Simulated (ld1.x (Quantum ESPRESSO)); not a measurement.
# Zr: a PAW potential and its near relatives

One potential is built and tested. Then a few of its settings are changed, to learn what that costs or gains.

Program: ld1.x (Quantum ESPRESSO) 7.5. Reference atom: BLYP, scalar-relativistic, spherical and spin-unpolarised. All values are calculated.

## (1) The design

Typed settings, in words:

```json
{"element": "zirconium (Zr, Z = 40)", "type": "PAW", "frozen core": "[Ar] 3d10", "valence charge": "12", "reference configuration": "4s2 4p6 4d2 5s1 5p0 (charge +1)", "partial waves": "4s (bound): rcut 1.55, rcutus 2.00 bohr; 5s (bound): rcut 1.55, rcutus 2.00 bohr; 4p (bound): rcut 1.80, rcutus 2.20 bohr; 5p (bound, empty): rcut 1.80, rcutus 2.20 bohr; 4d (bound): rcut 2.30, rcutus 2.75 bohr; 4d channel at 2.45 Ry: rcut 2.30, rcutus 2.75 bohr", "local potential": "all-electron potential smoothed inside 2.05 bohr (lloc = -1)", "core correction": "Bessel-smoothed model core, default radius (core density twice the valence density)", "augmentation charge": "BESSEL, radius 1.15 bohr"}
```

The outer shells as boxes (Hund's rule for the drawing; the calculation is spin-unpolarised):

```
[Ar] core
3d [↑↓][↑↓][↑↓][↑↓][↑↓]
4s [↑↓]
4p [↑↓][↑↓][↑↓]
4d [↑ ][↑ ][  ][  ][  ]
5s [↑ ]
5p [  ][  ][  ]
```

The nodes and maxima of the atom's own shells, from an earlier all-electron run, set the scale for the radii.

All-electron outer shells of the reference configuration (BLYP, scalar-relativistic, ld1.x):

```json
{"shell": "3p", "level (eV)": "-324.11", "outermost node (bohr)": "0.18", "outermost maximum (bohr)": "0.40"}
{"shell": "3d", "level (eV)": "-181.27", "outermost node (bohr)": "–", "outermost maximum (bohr)": "0.35"}
{"shell": "4s", "level (eV)": "-61.02", "outermost node (bohr)": "0.55", "outermost maximum (bohr)": "1.08"}
{"shell": "4p", "level (eV)": "-38.95", "outermost node (bohr)": "0.56", "outermost maximum (bohr)": "1.17"}
{"shell": "5s", "level (eV)": "-9.95", "outermost node (bohr)": "1.46", "outermost maximum (bohr)": "3.00"}
{"shell": "4d", "level (eV)": "-9.86", "outermost node (bohr)": "0.58", "outermost maximum (bohr)": "1.59"}
{"shell": "5p", "level (eV)": "-6.25", "outermost node (bohr)": "1.68", "outermost maximum (bohr)": "3.71"}
```

## (2) The first potential

Zr.in

```
 &input
   title='Zr', zed=40., rel=1, dft='BLYP', iswitch=3,
   config='[Kr] 4d2 5s1 5p0',
   nld=3, rlderiv=3.00, eminld=-6.0, emaxld=5.0, deld=0.02
 /
 &inputp
   pseudotype=3, lpaw=.true., tm=.true., lloc=-1, rcloc=2.05,
   nlcc=.true., new_core_ps=.true.,
   which_augfun='BESSEL', rmatch_augfun=1.15,
   file_pseudopw='Zr.UPF', file_wfcaegen='ae.wfc', file_wfcncgen='nc.wfc', file_beta='beta', file_chi='chi', file_wfcusgen='us.wfc'
 /
6
4S  1  0   2.00   0.00  1.55  2.00  0.0
5S  2  0   1.00   0.00  1.55  2.00  0.0
4P  2  1   6.00   0.00  1.80  2.20  0.0
5P  3  1   0.00   0.00  1.80  2.20  0.0
4D  3  2   2.00   0.00  2.30  2.75  0.0
4D  3  2   0.00   2.45  2.30  2.75  0.0
 &test
   configts(1)='4s2 4p6 4d2 5s1 5p0'
 /
```

Started as:

```
$ ld1.x < Zr.in > Zr.out
```

What the program wrote to Zr.out (without the banner and most projector matrices):

```text
     Program LD1 v.7.5
     --------------------------- All-electron run ----------------------------

     Zr
     scalar relativistic calculation

     atomic number is 40.00
     dft =BLYP   lsd =0 sic =0 latt =0  beta=0.20 tr2=1.0E-14
     Exchange-correlation= BLYP
                           (   1   3   1   3   0   0   0)
     mesh =1225 r(mesh) = 100.59681 a.u. xmin = -7.00 dx = 0.01250
     1 Ry =  13.60569312 eV, c = 137.03599908

     n l     nl                  e(Ry)          e(Ha)          e(eV)
     1 0     1S 1( 2.00)     -1310.8781      -655.4391    -17835.4056
     2 0     2S 1( 2.00)      -182.0488       -91.0244     -2476.9006
     2 1     2P 1( 6.00)      -162.4171       -81.2085     -2209.7967
     3 0     3S 1( 2.00)       -30.2150       -15.1075      -411.0962
     3 1     3P 1( 6.00)       -23.8219       -11.9109      -324.1129
     4 0     4S 1( 2.00)        -4.4850        -2.2425       -61.0219
     4 1     4P 1( 6.00)        -2.8631        -1.4315       -38.9542
     3 2     3D 1(10.00)       -13.3232        -6.6616      -181.2715
     4 2     4D 1( 2.00)        -0.7248        -0.3624        -9.8613
     5 0     5S 1( 1.00)        -0.7313        -0.3656        -9.9496
     5 1     5P 1( 0.00)        -0.4594        -0.2297        -6.2498

     final scf error:  4.2E-15 reached in  29 iterations

     Etot =   -7197.571135 Ry,   -3598.785567 Ha,  -97927.944091 eV

     Ekin =    7401.060438 Ry,    3700.530219 Ha,  100696.557106 eV
     Encl =  -17310.727288 Ry,   -8655.363644 Ha, -235524.443210 eV
     Eh   =    2940.594631 Ry,    1470.297315 Ha,   40008.828142 eV
     Exc  =    -228.498916 Ry,    -114.249458 Ha,   -3108.886129 eV

     normalization and overlap integrals

     s(1S/1S) =  1.000000  <r> =   0.0371  <r2> =    0.0019  r(max) =   0.0241
     s(2S/2S) =  1.000000  <r> =   0.1626  <r2> =    0.0312  r(max) =   0.1368
     s(2P/2P) =  1.000000  <r> =   0.1417  <r2> =    0.0245  r(max) =   0.1093
     s(3S/3S) =  1.000000  <r> =   0.4586  <r2> =    0.2412  r(max) =   0.4060
     s(3P/3P) =  1.000000  <r> =   0.4623  <r2> =    0.2491  r(max) =   0.4010
     s(4S/4S) =  1.000000  <r> =   1.2118  <r2> =    1.6663  r(max) =   1.0764
     s(4P/4P) =  1.000000  <r> =   1.3676  <r2> =    2.1479  r(max) =   1.1748
     s(3D/3D) =  1.000000  <r> =   0.4526  <r2> =    0.2479  r(max) =   0.3451
     s(4D/4D) =  1.000000  <r> =   2.1504  <r2> =    5.6259  r(max) =   1.5859
     s(5S/5S) =  1.000000  <r> =   3.4224  <r2> =   13.2287  r(max) =   3.0000
     s(5P/5P) =  1.000000  <r> =   4.2946  <r2> =   20.9028  r(max) =   3.7103

     ------------------------ End of All-electron run ------------------------

     --------------------- Generating PAW atomic setup --------------------

      Generating local potential from pseudized AE potential:
      Matching radius rcloc =   2.0500

      Local pseudo, rcloc= 2.036 Estimated cut-off energy=     5.79 Ry

      Computing core charge for nlcc:

       r > 0.80 : true rho core
      Core charge pseudized with two Bessel functions
      Integrated core pseudo-charge :  14.71
      Wfc-us  4S rcutus= 1.986  Estimated cut-off energy=    13.94 Ry
      Wfc-us  5S rcutus= 1.986  Estimated cut-off energy=    28.37 Ry
      Wfc-us  4P rcutus= 2.195  Estimated cut-off energy=    17.68 Ry
      Wfc-us  5P rcutus= 2.195  Estimated cut-off energy=    33.01 Ry
      Wfc-us  4D rcutus= 2.749  Estimated cut-off energy=    15.40 Ry
      Wfc-us  4D rcutus= 2.749  Estimated cut-off energy=    15.13 Ry

     Required augmentation: BESSEL   radius:    1.150000
     Suggested rho cutoff for augmentation:  73.76 Ry

     Estimated PAW energy = -307.174455 Ryd

     The PAW screened D coefficients
     3.60133     2.41248     0.00000     0.00000     0.00000     0.00000
     2.41248     1.17007     0.00000     0.00000     0.00000     0.00000
     0.00000     0.00000    -0.72278     0.41677     0.00000     0.00000
     0.00000     0.00000     0.41677     0.08045     0.00000     0.00000
     0.00000     0.00000     0.00000     0.00000    -0.36538    -0.06095
     0.00000     0.00000     0.00000     0.00000    -0.06095     0.40899

     The PAW descreened D coefficients (US)
    -0.45880    -0.82329     0.00000     0.00000     0.00000     0.00000
    -0.82329    -0.91432     0.00000     0.00000     0.00000     0.00000
     0.00000     0.00000     1.23306    -0.92006     0.00000     0.00000
     0.00000     0.00000    -0.92006    -1.38882     0.00000     0.00000
     0.00000     0.00000     0.00000     0.00000     2.40332     2.45275
     0.00000     0.00000     0.00000     0.00000     2.45275     1.54349

     ------------------- End of pseudopotential generation -------------------

     [... the all-electron block is printed once more ...]


     Computing logarithmic derivative in   2.98139
     Computing logarithmic derivative in   2.98139
     Computing the partial wave expansion
     R is outside the sphere for l=    0 j= 0.00
     R is outside the sphere for l=    0 j= 0.00
     R is outside the sphere for l=    1 j= 0.00
     R is outside the sphere for l=    1 j= 0.00
     R is outside the sphere for l=    2 j= 0.00
     R is outside the sphere for l=    2 j= 0.00

     ---------------------- Testing the pseudopotential ----------------------

     Zr
     scalar relativistic calculation

     atomic number is 40.00   valence charge is 12.00
     dft = SLA  LYP  B88  BLYP   lsd =0 sic =0 latt =0  beta=0.20 tr2=1.0E-14
     mesh =1225 r(mesh) = 100.59681 xmin = -7.00 dx = 0.01250

     n l     nl             e AE (Ry)        e PS (Ry)    De AE-PS (Ry)
     1 0     4S   1( 2.00)       -4.48502       -4.48499       -0.00003
     2 1     4P   1( 6.00)       -2.86308       -2.86305       -0.00003
     3 2     4D   1( 2.00)       -0.72480       -0.72478       -0.00001
     2 0     5S   1( 1.00)       -0.73128       -0.73127       -0.00001
     3 1     5P   1( 0.00)       -0.45935       -0.45935       -0.00000

     eps = 6.4E-15  iter =  8

     Etot =   -7197.571135 Ry,   -3598.785567 Ha,  -97927.944091 eV
     Etotps =  -307.174451 Ry,    -153.587226 Ha,   -4179.321318 eV

     Ekin =     136.843683 Ry,      68.421842 Ha,    1861.853163 eV
     Encl =    -283.767638 Ry,    -141.883819 Ha,   -3860.855398 eV
     Ehrt =      68.248560 Ry,      34.124280 Ha,     928.568968 eV
     Ecxc =    -228.499057 Ry,    -114.249529 Ha,   -3108.888051 eV
     (Ecc =     -50.303115 Ry,     -25.151557 Ha,    -684.408739 eV)

     ---------------------- End of pseudopotential test ----------------------
```

Run time: 1.9 s. Hardware: 1 thread, shared host. (Generation and the later configuration tests together.)

All-electron and pseudo partial waves u(r) = r·R(r), from the program's wave files:

| r (bohr) | 4s AE | 4s PS | 5s AE | 5s PS |
| --- | --- | --- | --- | --- |
| 0.138 | 0.2955 | 0.2860 | -0.0994 | -0.2083 |
| 0.275 | -0.4450 | 0.5510 | 0.1521 | -0.3899 |
| 0.413 | -0.4726 | 0.7818 | 0.1508 | -0.5266 |
| 0.550 | -0.0013 | 0.9619 | -0.0206 | -0.6030 |
| 0.688 | 0.5009 | 1.0853 | -0.1897 | -0.6163 |
| 0.825 | 0.8438 | 1.1473 | -0.2853 | -0.5715 |
| 0.963 | 1.0149 | 1.1517 | -0.3027 | -0.4801 |
| 1.100 | 1.0503 | 1.1057 | -0.2586 | -0.3594 |
| 1.238 | 0.9981 | 1.0201 | -0.1740 | -0.2239 |
| 1.375 | 0.8988 | 0.9093 | -0.0692 | -0.0890 |
| 1.513 | 0.7793 | 0.7853 | 0.0431 | 0.0383 |
| 1.650 | 0.6589 | 0.6620 | 0.1518 | 0.1520 |
| 1.788 | 0.5457 | 0.5466 | 0.2527 | 0.2532 |
| 1.925 | 0.4461 | 0.4461 | 0.3411 | 0.3412 |
| 2.062 | 0.3605 | 0.3605 | 0.4166 | 0.4166 |
| 2.200 | 0.2884 | 0.2884 | 0.4791 | 0.4791 |
| 2.338 | 0.2290 | 0.2290 | 0.5288 | 0.5288 |
| 2.475 | 0.1811 | 0.1811 | 0.5661 | 0.5661 |
| 2.613 | 0.1422 | 0.1422 | 0.5930 | 0.5930 |
| 2.750 | 0.1115 | 0.1115 | 0.6101 | 0.6101 |
| 2.888 | 0.0869 | 0.0869 | 0.6188 | 0.6188 |
| 3.025 | 0.0677 | 0.0677 | 0.6203 | 0.6203 |
| 3.162 | 0.0526 | 0.0526 | 0.6158 | 0.6158 |
| 3.300 | 0.0406 | 0.0406 | 0.6062 | 0.6062 |
| 3.438 | 0.0314 | 0.0314 | 0.5924 | 0.5924 |
| 3.575 | 0.0242 | 0.0242 | 0.5753 | 0.5753 |

## (3) Transferability test

Zr.test.in

```
 &input
   title='Zr', zed=40., rel=1, dft='BLYP', iswitch=2,
   config='[Kr] 4d2 5s1 5p0'
 /
 &test
   file_pseudo='Zr.UPF', nconf=8,
   configts(1)='4s2 4p6 4d2 5s1 5p0',
   configts(2)='4s2 4p6 4d2 5s2 5p0',
   configts(3)='4s2 4p6 4d2 5s0 5p0',
   configts(4)='4s2 4p6 4d1 5s0 5p0',
   configts(5)='4s2 4p6 4d0 5s0 5p0',
   configts(6)='4s2 4p6 4d2 5s1.5 5p0',
   configts(7)='4s2 4p6 4d3 5s0 5p0',
   configts(8)='4s2 4p6 4d2 5s0 5p1'
 /
```

Started as:

```
$ ld1.x < Zr.test.in > Zr.test.out
```

Zr.test.out, the pseudopotential blocks:

```text
     ---------------------- Testing the pseudopotential ----------------------

     Zr
     scalar relativistic calculation

     atomic number is 40.00   valence charge is 12.00
     dft =SLA  LYP  B88  BLYP   lsd =0 sic =0 latt =0  beta=0.20 tr2=1.0E-14
     mesh =1225 r(mesh) = 100.59681 xmin = -7.00 dx = 0.01250

     n l     nl             e AE (Ry)        e PS (Ry)    De AE-PS (Ry)
     1 0     4S   1( 2.00)       -4.48502       -4.48499       -0.00003
     2 1     4P   1( 6.00)       -2.86308       -2.86305       -0.00003
     3 2     4D   1( 2.00)       -0.72480       -0.72478       -0.00001
     2 0     5S   1( 1.00)       -0.73128       -0.73127       -0.00001
     3 1     5P   1( 0.00)       -0.45935       -0.45935       -0.00000

     eps = 9.3E-15  iter = 11

     Etot =   -7197.571135 Ry,   -3598.785567 Ha,  -97927.944089 eV
     Etotps =  -307.174451 Ry,    -153.587226 Ha,   -4179.321319 eV

     Ekin =     136.843697 Ry,      68.421848 Ha,    1861.853347 eV
     Encl =    -283.767652 Ry,    -141.883826 Ha,   -3860.855586 eV
     Ehrt =      68.248561 Ry,      34.124280 Ha,     928.568976 eV
     Ecxc =    -228.499057 Ry,    -114.249529 Ha,   -3108.888055 eV
     (Ecc =     -50.303115 Ry,     -25.151557 Ha,    -684.408739 eV)

     ---------------------- End of pseudopotential test ----------------------

     ---------------------- Testing the pseudopotential ----------------------

     Zr
     scalar relativistic calculation

     atomic number is 40.00   valence charge is 12.00
     dft =SLA  LYP  B88  BLYP   lsd =0 sic =0 latt =0  beta=0.20 tr2=1.0E-14
     mesh =1225 r(mesh) = 100.59681 xmin = -7.00 dx = 0.01250

     n l     nl             e AE (Ry)        e PS (Ry)    De AE-PS (Ry)
     1 0     4S   1( 2.00)       -3.99058       -3.98029       -0.01028  !
     2 1     4P   1( 6.00)       -2.36893       -2.36447       -0.00446
     3 2     4D   1( 2.00)       -0.25176       -0.25538        0.00362
     2 0     5S   1( 2.00)       -0.31606       -0.31459       -0.00147
     3 1     5P   1( 0.00)       -0.09866       -0.09690       -0.00176

     eps = 8.3E-15  iter = 28

     Etot =   -7198.090096 Ry,   -3599.045048 Ha,  -97935.004919 eV
     Etotps =  -307.692662 Ry,    -153.846331 Ha,   -4186.371937 eV
     dEtot_ae =      -0.518961 Ry
     dEtot_ps =      -0.518211 Ry,   Delta E=      -0.000751 Ry

     Ekin =     139.138736 Ry,      69.569368 Ha,    1893.078941 eV
     Encl =    -291.872380 Ry,    -145.936190 Ha,   -3971.126031 eV
     Ehrt =      73.898393 Ry,      36.949196 Ha,    1005.438857 eV
     Ecxc =    -228.857411 Ry,    -114.428706 Ha,   -3113.763704 eV
     (Ecc =     -50.303115 Ry,     -25.151557 Ha,    -684.408739 eV)

     ---------------------- End of pseudopotential test ----------------------

     ---------------------- Testing the pseudopotential ----------------------

     Zr
     scalar relativistic calculation

     atomic number is 40.00   valence charge is 12.00
     dft =SLA  LYP  B88  BLYP   lsd =0 sic =0 latt =0  beta=0.20 tr2=1.0E-14
     mesh =1225 r(mesh) = 100.59681 xmin = -7.00 dx = 0.01250

     n l     nl             e AE (Ry)        e PS (Ry)    De AE-PS (Ry)
     1 0     4S   1( 2.00)       -5.06280       -5.07519        0.01239  !
     2 1     4P   1( 6.00)       -3.43825       -3.44351        0.00525  !
     3 2     4D   1( 2.00)       -1.26785       -1.26429       -0.00356
     2 0     5S   1( 0.00)       -1.19314       -1.19591        0.00277
     3 1     5P   1( 0.00)       -0.86994       -0.87637        0.00644  !

     eps = 4.1E-15  iter = 50

     Etot =   -7196.612266 Ry,   -3598.306133 Ha,  -97914.898021 eV
     Etotps =  -306.214224 Ry,    -153.107112 Ha,   -4166.256756 eV
     dEtot_ae =       0.958868 Ry
     dEtot_ps =       0.960228 Ry,   Delta E=      -0.001359 Ry

     Ekin =     133.902643 Ry,      66.951321 Ha,    1821.838266 eV
     Encl =    -274.208830 Ry,    -137.104415 Ha,   -3730.801187 eV
     Ehrt =      62.185551 Ry,      31.092775 Ha,     846.077522 eV
     Ecxc =    -228.093588 Ry,    -114.046794 Ha,   -3103.371356 eV
     (Ecc =     -50.303115 Ry,     -25.151557 Ha,    -684.408739 eV)

     ---------------------- End of pseudopotential test ----------------------
```

5 tests gave no usable energy difference (4s2 4p6 4d1 5s0 5p0; 4s2 4p6 4d0 5s0 5p0; 4s2 4p6 4d2 5s1.5 5p0; 4s2 4p6 4d3 5s0 5p0; others); the test run stopped with "negative rho".

Excitation and ionisation energies from 4s2 4p6 4d2 5s1 5p0, with the error of the potential.

```csv
valence configuration,charge,ΔE all-electron (eV),error AE − PS (meV)
4s2 4p6 4d2 5s2 5p0,0,-7.061,-10
4s2 4p6 4d2 5s0 5p0,+2,13.046,-18
```

## (4) Does it scatter like the atom?

Taken from the files of the generation run. The phase is arctan(r·u′/u) with u = r·R, unwrapped, with energies in Ry. A pole is an energy at which the radial function vanishes at the test radius. The pseudo phase is shifted by a multiple of π to meet the all-electron one at the reference energy. Levels narrower than the energy grid can be missing from the poles. Left out: p, where the overlap operator is not positive , so their phases aren't trusted. The last column is the largest difference on the grid between −1 and +1 Ry.

| channel | radius (bohr) | reference (Ry) | poles AE | poles PS | window around the reference with phases within 0.05 rad (Ry) | largest difference near zero (rad) |
| --- | --- | --- | --- | --- | --- | --- |
| s | 2.98 | -0.73 | -4.46, 1.31 | -4.46, 1.32 | below 3.9 | 0.001 |
| d | 2.98 | -0.72 | -0.32, 4.26 | -0.32, 4.16 | the whole range | 0.008 |

Phases (rad) along the scan:

| E (Ry) | d AE | d PS | s AE | s PS |
| --- | --- | --- | --- | --- |
| -6.00 | 1.426 | 1.426 | 1.413 | 1.413 |
| -5.48 | 1.419 | 1.418 | 1.401 | 1.401 |
| -4.96 | 1.410 | 1.409 | 1.381 | 1.381 |
| -4.44 | 1.399 | 1.398 | -1.641 | -1.640 |
| -3.92 | 1.385 | 1.385 | -1.762 | -1.762 |
| -3.40 | 1.368 | 1.367 | -1.791 | -1.791 |
| -2.88 | 1.344 | 1.343 | -1.826 | -1.826 |
| -2.36 | 1.309 | 1.307 | -1.877 | -1.877 |
| -1.84 | 1.244 | 1.242 | -1.968 | -1.968 |
| -1.32 | 1.069 | 1.066 | -2.174 | -2.174 |
| -0.80 | -0.602 | -0.603 | -2.911 | -2.911 |
| -0.28 | -1.589 | -1.592 | -4.132 | -4.132 |
| 0.24 | -1.767 | -1.772 | -4.498 | -4.498 |
| 0.76 | -1.938 | -1.946 | -4.633 | -4.633 |
| 1.28 | -2.341 | -2.359 | -4.708 | -4.707 |
| 1.80 | -3.647 | -3.660 | -4.764 | -4.762 |
| 2.32 | -4.336 | -4.336 | -4.815 | -4.812 |
| 2.84 | -4.532 | -4.533 | -4.874 | -4.868 |
| 3.36 | -4.623 | -4.626 | -4.962 | -4.947 |
| 3.88 | -4.680 | -4.686 | -5.139 | -5.095 |
| 4.40 | -4.723 | -4.734 | -5.739 | -5.519 |
| 4.92 | -4.762 | -4.782 | -7.084 | -6.793 |

## (5) Plane-wave convergence, by spherical Bessel functions

A separate test, outside the generator: the pseudo-atom's Hamiltonian at the reference potential is diagonalised in spherical Bessel functions j_l(qr) that vanish at 20 bohr, with q² up to the cutoff.

No cutoffs are read. The overlap operator is not positive in p (lowest eigenvalue -142.885), so the test is not defined there. The ghost test is not conclusive.

(Part 1 of 2 ends here.)
